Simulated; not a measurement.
# LuN: how the settings move a single-point run

How sensitive is a single-point run of LuN to its settings? A reference run comes first, then three runs with altered input.

Computed with an electronic-structure code (reference: DFT, r2SCAN, plane waves, PAW, unless a step's input says otherwise).

8 further runs of the same task are left out: 1 for a known fault of the program, 7 that didn't finish.

## (1) Starting point

The structure is cubic, space group Fm-3m (No. 225). The conventional cell has a = 4.738 Å, b = 4.738 Å, c = 4.738 Å, α = 90.00°, β = 90.00°, γ = 90.00°. Around Lu (site symmetry m-3m) lie 6 N at 2.37 Å. Around N (site symmetry m-3m) lie 6 Lu at 2.37 Å.

As a file:

```xyz
2
Lattice="0.0000 2.3689 2.3689 2.3689 0.0000 2.3689 2.3689 2.3689 0.0000" Properties=species:S:1:pos:R:3 pbc="T T T"
Lu    0.0000    0.0000    0.0000
N     2.3689    2.3689    2.3689
```

## (2) Baseline

Contents of input.yaml:

```yaml
crystal:
  lattice:
    - [0.0, 2.3689063958, 2.3689063958]
    - [2.3689063958, 0.0, 2.3689063958]
    - [2.3689063958, 2.3689063958, 0.0]
  atoms:
    - { symbol: Lu, position: [0.0, 0.0, 0.0] }
    - { symbol: "N", position: [0.5, 0.5, 0.5] }
kpoints:
  mp_grid: { grid: [6, 6, 6] }
hamiltonian:
  xc: r2scan
scf:
  occupations: { method: fermi_dirac, width: 0.02 }
  n_extra_bands: 4
output:
  forces: true
  stress: true
  eigenvalues: true
```

Launch:

```
$ dft run input.yaml --threads 4 --pin off --max-ram 3686MiB --backend cpu --events-out ev --progress --plain --runs-dir out
```

The main lines of its log:

```text
[...]
Basis set: ecut = 500 eV, 645 PW (Γ), exchange–correlation on 100×100×100 points (64 copies of the dense FFT grid, shifted against one another)
[...]
k-points: 16 of 216
[...]
SCF iter   1: F=—  HF=-15132.630702 eV  |F-HF|=—  |Δ(HF+E_count)|=         —  Δρ=1.34e-2  dr2=3.97e-2  dr2_τ=1.11e-1  ethr=1.77e-3  ⟨swp⟩=5.2  Hψ=1708  notcnv=0
preconditioner: auto → none  [insulator: Δε(μ)=0.304 eV  Ē_g=15.442 eV  σ=0.020 eV  W_gap=1.00  n_scr=14 (ndim 8)  ℏωp=38.1 eV  f_vac=0.000  D(μ)=0.00/eV (n_scr^D=0)  ε∞_Penn≈7.1]
SCF iter   2: F=—  HF=-15132.676922 eV  |F-HF|=—  |Δ(HF+E_count)|=   4.62e-2  Δρ=1.09e-2  dr2=1.62e-2  dr2_τ=4.05e-3  ethr=1.32e-4  ⟨swp⟩=3.9  Hψ=1025  notcnv=0
[...]
SCF iter   7: F=—  HF=-15132.660700 eV  |F-HF|=—  |Δ(HF+E_count)|=   1.88e-6  Δρ=3.88e-5  dr2=2.74e-7  dr2_τ=8.20e-8  ethr=3.59e-8  ⟨swp⟩=2.0  Hψ=487  notcnv=0
SCF iter   8: F=-15132.660700 eV  HF=-15132.660700 eV  |F-HF|=2.04e-8  |Δ(HF+E_count)|=   4.89e-9  Δρ=1.24e-5  dr2=2.99e-8  dr2_τ=2.97e-9  ethr=3.33e-10  ⟨swp⟩=6.9  Hψ=1632  notcnv=0
[...]
SCF converged after 8 iterations
Free energy (F): -15132.660700 eV
[...]
E sigma→0 (E₀):  -15132.660672 eV
[...]
Fermi energy:    16.977499 eV
[...]
  P = ⅓ Tr σ = 0.1387 GPa (1.387 kbar)
[...]
```

It took 0.77 s on 4 threads of Arm Neoverse V1, shared host; peak memory 0.36 GiB.

## (3) Variant: ecutwfc 200

Edit input.yaml of step 2 so:

```diff
@@ -19 +19,3 @@
   eigenvalues: true
+basis:
+  ecutwfc: 200
```

Launch:

```
$ dft run input.yaml --threads 4 --pin off --max-ram 3686MiB --backend cpu --events-out ev --progress --plain --runs-dir out
```

Output:

```text
Warning: basis.ecutwfc = 200 eV is below the records' recommended 500 eV, and the density's cutoff is lower with it unless basis.ecutrho_ratio is high enough to keep the records' density cutoff: compare with a run at a higher cutoff
Warning: RAYON_NUM_THREADS=4 ignored (pool sized by the plan → 4); use --threads N
scf.n_extra_bands = 4 over 15 filled bands (N_el = 30.0): the run solves 19 bands
Engine: dft, aarch64-unknown-linux-gnu
Pseudopotentials: kind: paw
Pseudopotential: Lu, paw, valence charge 25, recommended cutoff 500 eV (meta_gga), Lu.paw
Pseudopotential: N, paw, valence charge 5, recommended cutoff 500 eV (meta_gga), N.paw
Functional definition: r2SCAN
  parameter k0 = 0.174
  parameter k1 = 0.065
  parameter a1 = 4.9479
  exchange = r2scan_x(k0 = k0, k1 = k1, a1 = a1)
  correlation = r2scan_c
Crystal: 2 atoms, lattice volume = 26.587 Å³
Basis set: ecut = 200 eV, 169 PW (Γ), exchange–correlation on 64×64×64 points (64 copies of the dense FFT grid, shifted against one another)
Bands: 19, of which v1, the nominal top of the filled ones, is band 15 counted from 1 (14 counted from 0)
Symmetry: 48 space group operations
Space group: Fm-3m (ITA 225), of the structure as read, at distance tolerance 3.0e-5 Å
k-points: 16 of 216
Non-local potential: Lu, projectors of the file, l = 0: 3, l = 1: 2, l = 2: 2, l = 3: 3
Non-local potential: N, projectors of the file, l = 0: 2, l = 1: 2, l = 2: 1
PAW form: soft (Blöchl's): semilocal exchange-correlation on the pseudo side does not see the compensation charge
PAW frozen core: Lu, regenerated for the run's functional (the file was generated under x = pbe(κ = 0.804, μ = 0.2195149727645171), c = pbe(β = 0.06672455060314922))
PAW frozen core: N, regenerated for the run's functional (the file was generated under x = pbe(κ = 0.804, μ = 0.2195149727645171), c = pbe(β = 0.06672455060314922))
PAW one-centre angular grid: Lu, 974 points (default); XC on 160 Gauss nodes
PAW one-centre angular grid: N, 302 points (default); XC on 160 Gauss nodes
Initial density: superposition of atomic densities (neutral atoms: chi_scale 0, normalization atom), corrected by the library's trained network
Initial wavefunctions: pseudopotential atomic-orbital guess
Functional: x = r2scan, c = r2scan; τ floored in thin density (d = 2e-4 eV/Å³)
SCF iter   1: F=—  HF=-15124.171429 eV  |F-HF|=—  |Δ(HF+E_count)|=         —  Δρ=8.23e-2  dr2=8.51e-1  dr2_τ=1.37e-1  ethr=1.77e-3  ⟨swp⟩=3.4  Hψ=1151  notcnv=0
preconditioner: auto → none  [insulator: Δε(μ)=0.525 eV  Ē_g=15.448 eV  σ=0.020 eV  W_gap=1.00  n_scr=14 (ndim 8)  ℏωp=38.1 eV  f_vac=0.000  D(μ)=0.00/eV (n_scr^D=0)  ε∞_Penn≈7.1]
SCF iter   2: F=—  HF=-15121.188926 eV  |F-HF|=—  |Δ(HF+E_count)|=    2.98e0  Δρ=4.29e-2  dr2=3.51e-1  dr2_τ=5.87e-2  ethr=1.77e-3  ⟨swp⟩=2.0  Hψ=736  notcnv=0
SCF iter   3: F=—  HF=-15120.971282 eV  |F-HF|=—  |Δ(HF+E_count)|=   2.18e-1  Δρ=2.35e-2  dr2=1.32e-1  dr2_τ=2.38e-2  ethr=1.17e-3  ⟨swp⟩=3.0  Hψ=725  notcnv=0
SCF iter   4: F=—  HF=-15120.971754 eV  |F-HF|=—  |Δ(HF+E_count)|=   4.71e-4  Δρ=2.01e-2  dr2=1.37e-1  dr2_τ=1.73e-2  ethr=4.39e-4  ⟨swp⟩=2.0  Hψ=664  notcnv=0
SCF iter   5: F=—  HF=-15120.934449 eV  |F-HF|=—  |Δ(HF+E_count)|=   3.73e-2  Δρ=1.31e-3  dr2=3.07e-4  dr2_τ=1.53e-5  ethr=4.39e-4  ⟨swp⟩=2.1  Hψ=487  notcnv=0
SCF iter   6: F=—  HF=-15120.934473 eV  |F-HF|=—  |Δ(HF+E_count)|=   2.37e-5  Δρ=5.63e-4  dr2=1.24e-4  dr2_τ=5.65e-6  ethr=1.02e-6  ⟨swp⟩=2.0  Hψ=544  notcnv=0
SCF iter   7: F=—  HF=-15120.934439 eV  |F-HF|=—  |Δ(HF+E_count)|=   3.37e-5  Δρ=9.67e-5  dr2=3.69e-6  dr2_τ=2.50e-8  ethr=4.12e-7  ⟨swp⟩=2.0  Hψ=351  notcnv=0
SCF iter   8: F=—  HF=-15120.934436 eV  |F-HF|=—  |Δ(HF+E_count)|=   3.11e-6  Δρ=7.55e-6  dr2=2.08e-8  dr2_τ=7.43e-10  ethr=3.33e-10  ⟨swp⟩=2.2  Hψ=1110  notcnv=0
SCF iter   9: F=-15120.934436 eV  HF=-15120.934436 eV  |F-HF|=4.91e-11  |Δ(HF+E_count)|=   4.56e-9  Δρ=6.22e-7  dr2=7.93e-11  dr2_τ=2.29e-12  ethr=6.94e-11  ⟨swp⟩=1.8  Hψ=757  notcnv=0
SCF 1 converged in 9 iterations: F = -15120.934436 eV  dr2 = 7.93e-11
SCF converged after 9 iterations
Free energy (F): -15120.934436 eV
Harris-Foulkes:  -15120.934436 eV  (|F-HF|=4.91e-11)
Internal energy: -15120.934435 eV  (E = F + TS)
E sigma→0 (E₀):  -15120.934436 eV
Entropy (-TS):   -0.000000 eV (-0.000 meV/atom)
Fermi energy:    16.778139 eV
--- Per-component energies (eV) ---
  E_band       = 35.256015
  E_kinetic    = 570.003621
  E_local      = -6159.193371  (includes V_loc(G=0)·N_el)
  E_nonlocal   = 731.688366
  E_hartree    = 2589.361628
  E_xc         = -280.124399
  E_vxc        = -385.056110  (∫ρ·V_xc dr)
  E_paw        = -7630.515705  (= ΣΔE_a)
  E_vpaw       = 77.955821  (= ΣTr[D̂ρ^β])
  E_aug_tail   = 0.005081  (compensation charges beyond the density's cutoff)
  E_vtau       = 21.128951  (kinetic-family band-sum trace: ∫τ·v_τ [+ j·A + Jᵃ·Aᵃ] dr)
  E_ewald      = -4942.807614
  E_core_change = 0.647958  (= ΣΔE_core)
  E_smearing   = -0.000000  (= −TS)
  E_closure    = -0.000000  (closes the sum)
  Σ components = -15120.934436   (vs F -15120.934436, Δ=0.00e0)
--- Forces (eV/Å), atoms counted from 1 ---
  atom   1  Lu    -0.00000000     0.00000000    -0.00000000
  atom   2  N      0.00000000    -0.00000000     0.00000000
  max |Σ_I F_I| component: 8.15e-30 eV/Å
--- Stress (GPa, compression-positive) ---
        0.582999       0.000000      -0.000000
       -0.000000       0.582999       0.000000
       -0.000000       0.000000       0.582999
  P = ⅓ Tr σ = 0.5830 GPa (5.830 kbar)
--- Band table (eV; the first three rows and the last of 16) ---
  k-point 0: bands = ["-41.3339", "-10.3280", "-10.3280", "-10.3280", "1.1946", "6.3750", "6.3750", "6.3750", "6.4027", "6.8255", "6.8255", "6.8255", "16.5691", "16.5691", "16.5691", "20.2858", "20.2858", "20.2858", "20.4516"]
  k-point 1: bands = ["-41.3194", "-10.5191", "-10.3416", "-10.3416", "1.6425", "6.3733", "6.3733", "6.3925", "6.4825", "6.6268", "6.6268", "6.8273", "14.6699", "15.5926", "15.5926", "20.5010", "21.0526", "21.0526", "22.2964"]
  k-point 2: bands = ["-41.2820", "-10.9123", "-10.3352", "-10.3352", "2.5535", "6.3680", "6.4163", "6.4163", "6.4787", "6.5669", "6.5669", "6.9133", "12.2476", "14.4414", "14.4414", "21.5843", "22.8946", "22.8946", "24.4406"]
  k-point 15: bands = ["-41.2512", "-10.8220", "-10.6031", "-10.5522", "2.3021", "6.3259", "6.4302", "6.4806", "6.5235", "6.5375", "6.6242", "6.6440", "14.0762", "14.3306", "14.7025", "19.6043", "23.2959", "24.9817", "25.9052"]
```

Run time: 0.48 s. Hardware: 4 threads of Arm Neoverse V1, shared host; peak memory 0.29 GiB.

Changing the cutoff moves the energy by +5.86 eV/atom, and the pressure goes from 0.1 to 0.6 GPa and the gap on the mesh goes from 0.19 to 0.42 eV. The lower cutoff gives the higher energy: the smaller basis describes the state less well. The log warns that the cutoff is under what these potentials recommend, so the shift is basis error.

## (4) Changing settings: ecutwfc 250

Edit input.yaml of step 2 so:

```diff
@@ -19 +19,3 @@
   eigenvalues: true
+basis:
+  ecutwfc: 250
```

Launch:

```
$ dft run input.yaml --threads 4 --pin off --max-ram 3686MiB --backend cpu --events-out ev --progress --plain --runs-dir out
```

Output:

```text
Warning: basis.ecutwfc = 250 eV is below the records' recommended 500 eV, and the density's cutoff is lower with it unless basis.ecutrho_ratio is high enough to keep the records' density cutoff: compare with a run at a higher cutoff
Warning: RAYON_NUM_THREADS=4 ignored (pool sized by the plan → 4); use --threads N
scf.n_extra_bands = 4 over 15 filled bands (N_el = 30.0): the run solves 19 bands
Engine: dft, aarch64-unknown-linux-gnu
Pseudopotentials: kind: paw
Pseudopotential: Lu, paw, valence charge 25, recommended cutoff 500 eV (meta_gga), Lu.paw
Pseudopotential: N, paw, valence charge 5, recommended cutoff 500 eV (meta_gga), N.paw
Functional definition: r2SCAN
  parameter k0 = 0.174
  parameter k1 = 0.065
  parameter a1 = 4.9479
  exchange = r2scan_x(k0 = k0, k1 = k1, a1 = a1)
  correlation = r2scan_c
Crystal: 2 atoms, lattice volume = 26.587 Å³
Basis set: ecut = 250 eV, 259 PW (Γ), exchange–correlation on 72×72×72 points (64 copies of the dense FFT grid, shifted against one another)
Bands: 19, of which v1, the nominal top of the filled ones, is band 15 counted from 1 (14 counted from 0)
Symmetry: 48 space group operations
Space group: Fm-3m (ITA 225), of the structure as read, at distance tolerance 3.0e-5 Å
k-points: 16 of 216
Non-local potential: Lu, projectors of the file, l = 0: 3, l = 1: 2, l = 2: 2, l = 3: 3
Non-local potential: N, projectors of the file, l = 0: 2, l = 1: 2, l = 2: 1
PAW form: soft (Blöchl's): semilocal exchange-correlation on the pseudo side does not see the compensation charge
PAW frozen core: Lu, regenerated for the run's functional (the file was generated under x = pbe(κ = 0.804, μ = 0.2195149727645171), c = pbe(β = 0.06672455060314922))
PAW frozen core: N, regenerated for the run's functional (the file was generated under x = pbe(κ = 0.804, μ = 0.2195149727645171), c = pbe(β = 0.06672455060314922))
PAW one-centre angular grid: Lu, 974 points (default); XC on 160 Gauss nodes
PAW one-centre angular grid: N, 302 points (default); XC on 160 Gauss nodes
Initial density: superposition of atomic densities (neutral atoms: chi_scale 0, normalization atom), corrected by the library's trained network
Initial wavefunctions: pseudopotential atomic-orbital guess
Functional: x = r2scan, c = r2scan; τ floored in thin density (d = 2e-4 eV/Å³)
SCF iter   1: F=—  HF=-15130.735940 eV  |F-HF|=—  |Δ(HF+E_count)|=         —  Δρ=2.62e-2  dr2=5.14e-2  dr2_τ=6.68e-2  ethr=1.77e-3  ⟨swp⟩=3.9  Hψ=1167  notcnv=0
preconditioner: auto → none  [insulator: Δε(μ)=0.138 eV  Ē_g=15.457 eV  σ=0.020 eV  W_gap=0.94  n_scr=14 (ndim 8)  ℏωp=38.1 eV  f_vac=0.000  D(μ)=0.08/eV (n_scr^D=0)  ε∞_Penn≈7.1]
SCF iter   2: F=—  HF=-15130.716167 eV  |F-HF|=—  |Δ(HF+E_count)|=   1.98e-2  Δρ=1.98e-2  dr2=6.43e-2  dr2_τ=6.20e-3  ethr=1.71e-4  ⟨swp⟩=2.1  Hψ=742  notcnv=0
SCF iter   3: F=—  HF=-15130.705242 eV  |F-HF|=—  |Δ(HF+E_count)|=   1.09e-2  Δρ=7.02e-3  dr2=4.64e-3  dr2_τ=1.64e-3  ethr=1.71e-4  ⟨swp⟩=2.1  Hψ=658  notcnv=0
SCF iter   4: F=—  HF=-15130.705178 eV  |F-HF|=—  |Δ(HF+E_count)|=   6.43e-5  Δρ=2.02e-3  dr2=1.35e-3  dr2_τ=2.17e-4  ethr=1.55e-5  ⟨swp⟩=2.0  Hψ=544  notcnv=0
SCF iter   5: F=—  HF=-15130.704791 eV  |F-HF|=—  |Δ(HF+E_count)|=   3.87e-4  Δρ=5.29e-4  dr2=4.18e-5  dr2_τ=4.87e-6  ethr=4.51e-6  ⟨swp⟩=2.2  Hψ=506  notcnv=0
SCF iter   6: F=—  HF=-15130.704800 eV  |F-HF|=—  |Δ(HF+E_count)|=   9.33e-6  Δρ=1.99e-4  dr2=7.34e-6  dr2_τ=2.17e-6  ethr=1.39e-7  ⟨swp⟩=2.0  Hψ=543  notcnv=0
SCF iter   7: F=—  HF=-15130.704798 eV  |F-HF|=—  |Δ(HF+E_count)|=   1.76e-6  Δρ=3.49e-5  dr2=1.96e-7  dr2_τ=2.09e-8  ethr=2.45e-8  ⟨swp⟩=2.0  Hψ=468  notcnv=0
SCF iter   8: F=-15130.704798 eV  HF=-15130.704798 eV  |F-HF|=6.40e-10  |Δ(HF+E_count)|=   2.22e-8  Δρ=2.63e-6  dr2=1.40e-9  dr2_τ=1.61e-9  ethr=3.33e-10  ⟨swp⟩=4.0  Hψ=1025  notcnv=0
SCF 1 converged in 8 iterations: F = -15130.704798 eV  dr2 = 1.40e-9
SCF converged after 8 iterations
Free energy (F): -15130.704798 eV
Harris-Foulkes:  -15130.704798 eV  (|F-HF|=6.40e-10)
Internal energy: -15130.704798 eV  (E = F + TS)
E sigma→0 (E₀):  -15130.704798 eV
Entropy (-TS):   -0.000001 eV (-0.000 meV/atom)
Fermi energy:    16.863070 eV
--- Per-component energies (eV) ---
  E_band       = 126.937983
  E_kinetic    = 558.017867
  E_local      = -6148.207585  (includes V_loc(G=0)·N_el)
  E_nonlocal   = 642.391277
  E_hartree    = 2577.749755
  E_xc         = -278.354986
  E_vxc        = -382.450667  (∫ρ·V_xc dr)
  E_paw        = -7540.141470  (= ΣΔE_a)
  E_vpaw       = 280.713105  (= ΣTr[D̂ρ^β])
  E_aug_tail   = 0.000002  (compensation charges beyond the density's cutoff)
  E_vtau       = 20.971100  (kinetic-family band-sum trace: ∫τ·v_τ [+ j·A + Jᵃ·Aᵃ] dr)
  E_ewald      = -4942.807614
  E_core_change = 0.647958  (= ΣΔE_core)
  E_smearing   = -0.000001  (= −TS)
  E_closure    = -0.000000  (closes the sum)
  Σ components = -15130.704798   (vs F -15130.704798, Δ=0.00e0)
--- Forces (eV/Å), atoms counted from 1 ---
  atom   1  Lu    -0.00000000     0.00000000    -0.00000000
  atom   2  N      0.00000000     0.00000000    -0.00000000
  max |Σ_I F_I| component: 1.14e-29 eV/Å
--- Stress (GPa, compression-positive) ---
        0.343015      -0.000000       0.000000
       -0.000000       0.343015      -0.000000
        0.000000      -0.000000       0.343015
  P = ⅓ Tr σ = 0.3430 GPa (3.430 kbar)
--- Band table (eV; the first three rows and the last of 16) ---
  k-point 0: bands = ["-39.5675", "-9.2476", "-9.2476", "-9.2476", "1.7375", "12.0478", "12.0478", "12.0478", "12.1494", "12.2956", "12.2956", "12.2956", "16.6673", "16.6673", "16.6673", "20.4028", "20.4028", "20.4028", "20.8238"]
  k-point 1: bands = ["-39.5519", "-9.4724", "-9.2584", "-9.2584", "2.2224", "12.0418", "12.1325", "12.1325", "12.1984", "12.3011", "12.3234", "12.3234", "15.0661", "15.7890", "15.7890", "20.6443", "21.1829", "21.1829", "22.5930"]
  k-point 2: bands = ["-39.5268", "-9.9154", "-9.2912", "-9.2912", "3.2249", "11.8245", "12.2388", "12.2388", "12.2557", "12.2908", "12.2908", "12.3433", "12.9759", "14.5234", "14.5234", "21.7046", "22.9960", "22.9960", "24.6967"]
  k-point 15: bands = ["-39.4995", "-9.8244", "-9.6186", "-9.5461", "2.9081", "12.0941", "12.1677", "12.2783", "12.2887", "12.2889", "12.3160", "12.3305", "14.3862", "14.5001", "14.8093", "19.6298", "23.4595", "25.2932", "26.1141"]
```

It took 0.54 s on 4 threads of Arm Neoverse V1, shared host; peak memory 0.29 GiB.

Changing the cutoff moves the energy by +978.0 meV/atom, and the gap on the mesh goes from 0.19 to 0.39 eV. The lower cutoff gives the higher energy: the smaller basis describes the state less well. The log warns that the cutoff is under what these potentials recommend, so the shift is basis error.

(Continued in part 2 of 2.)
